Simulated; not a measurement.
**ZnTe2O3: one candidate of a structure search**

The task: take a trial cell of ZnTe2O3 to zero force and stress.

Program: an electronic-structure code. Level of theory: DFT PBE, scalar-relativistic, plane waves, PAW. These are calculated values, not measurements.

### 1 The system as given

Symmetry: P6/mmm, No. 191, hexagonal system. The conventional cell has a = 5.822 Å, b = 5.822 Å, c = 4.343 Å, α = 90.00°, β = 90.00°, γ = 120.00°. Zn (site symmetry 6/mmm) is surrounded by 6 O at 2.91 Å. Around Te (site symmetry -6m2) lie 6 O at 2.75 Å. O (site symmetry mmm) is surrounded by 4 Te at 2.75 Å and 4 O at 2.91 Å and 2 Zn at 2.91 Å.

Coordinates:

```cif
data_structure
_symmetry_space_group_name_H-M 'P6/mmm'
_symmetry_Int_Tables_number 191
_cell_length_a 5.8220
_cell_length_b 5.8220
_cell_length_c 4.3428
_cell_angle_alpha 90.000
_cell_angle_beta 90.000
_cell_angle_gamma 120.000
_cell_volume 127.48
loop_
_atom_site_label
_atom_site_type_symbol
_atom_site_symmetry_multiplicity
_atom_site_Wyckoff_symbol
_atom_site_fract_x
_atom_site_fract_y
_atom_site_fract_z
_atom_site_occupancy
Zn1 Zn 1 b 0.00000 0.00000 0.50000 1
Te1 Te 2 c 0.33333 0.66667 0.00000 1
O1 O 3 g 0.50000 0.00000 0.50000 1
```

A structure generator made this guess: random cell by space group and Wyckoff sites (P6/mmm, No. 191). Lengths come from tabulated atomic sizes and are only a guess.

### 2 Probe: one point on a coarse mesh

The input, input.yaml:

```yaml
crystal:
  lattice:
    - [5.82202612, 0.0, 0.0]
    - [-2.91101306, 5.04202252, 0.0]
    - [0.0, 0.0, 4.34280466]
  atoms:
    - { symbol: Zn, position: [0.0, 0.0, 0.5] }
    - { symbol: Te, position: [0.33333333, 0.66666667, 0.0] }
    - { symbol: Te, position: [0.66666667, 0.33333333, 0.0] }
    - { symbol: O, position: [0.5, 0.0, 0.5] }
    - { symbol: O, position: [0.0, 0.5, 0.5] }
    - { symbol: O, position: [0.5, 0.5, 0.5] }
basis:
  ecutwfc: 420
kpoints:
  mp_grid: { grid: [3, 3, 4] }
hamiltonian:
  xc: pbe
scf:
  occupations: { method: gaussian, width: 0.1 }
  lower_state_search: "off"
output:
  forces: true
  stress: true
  eigenvalues: true
```

Launch:

```sh
$ dft run input.yaml --threads 1 --pin off --max-ram 2560MiB --backend cpu --events-out ev --progress --plain --runs-dir out
```

Log (excerpt; [...] marks lines left out):

```text
Warning: RAYON_NUM_THREADS=1 ignored (pool sized by the plan → 1); use --threads N
[...]
Pseudopotentials: kind: paw
Pseudopotential: Zn, paw, valence charge 12, recommended cutoff 420 eV (normal), Zn.paw
Pseudopotential: Te, paw, valence charge 16, recommended cutoff 420 eV (normal), Te.paw
Pseudopotential: O, paw, valence charge 6, recommended cutoff 420 eV (normal), O.paw
Functional definition: PBE
[...]
Crystal: 6 atoms, lattice volume = 127.482 Å³
Basis set: ecut = 420 eV, 2523 PW (Γ), exchange–correlation on 80×80×60 points (8 copies of the dense FFT grid, shifted against one another)
Bands: 38, of which v1, the nominal top of the filled ones, is band 31 counted from 1 (30 counted from 0)
Symmetry: 24 space group operations
[...]
SCF converged after 10 iterations
Free energy (F): -18970.149113 eV
[...]
E sigma→0 (E₀):  -18970.121635 eV
Entropy (-TS):   -0.054957 eV (-9.159 meV/atom)
Fermi energy:    5.670663 eV
[...]
--- Forces (eV/Å), atoms counted from 1 ---
  atom   1  Zn    -0.00000000    -0.00000000     0.00000000
  atom   2  Te    -0.00000000    -0.00000000     0.00000000
  atom   3  Te    -0.00000000     0.00000000    -0.00000000
  atom   4  O      0.00000000     0.00000000     0.00000000
  atom   5  O      0.00000000     0.00000000     0.00000000
  atom   6  O     -0.00000000     0.00000000     0.00000000
[...]
--- Stress (GPa, compression-positive) ---
      -10.386870       0.000000       0.000000
        0.000000     -10.386870      -0.000000
        0.000000      -0.000000     -24.670395
  P = ⅓ Tr σ = -15.1480 GPa (-151.480 kbar)
--- Band table (eV; the first three rows and the last of 9) ---
[...]
```

Run time: 3.6 s. Hardware: 1 thread of Arm Neoverse V1, shared host; peak memory 0.38 GiB.

From the probe: pressure -15.1 GPa, largest force 0.00 eV/Å, gap on this mesh none (metal). A guess like this is first relaxed loosely on the coarse mesh.

(Continued in part 2 of 4.)
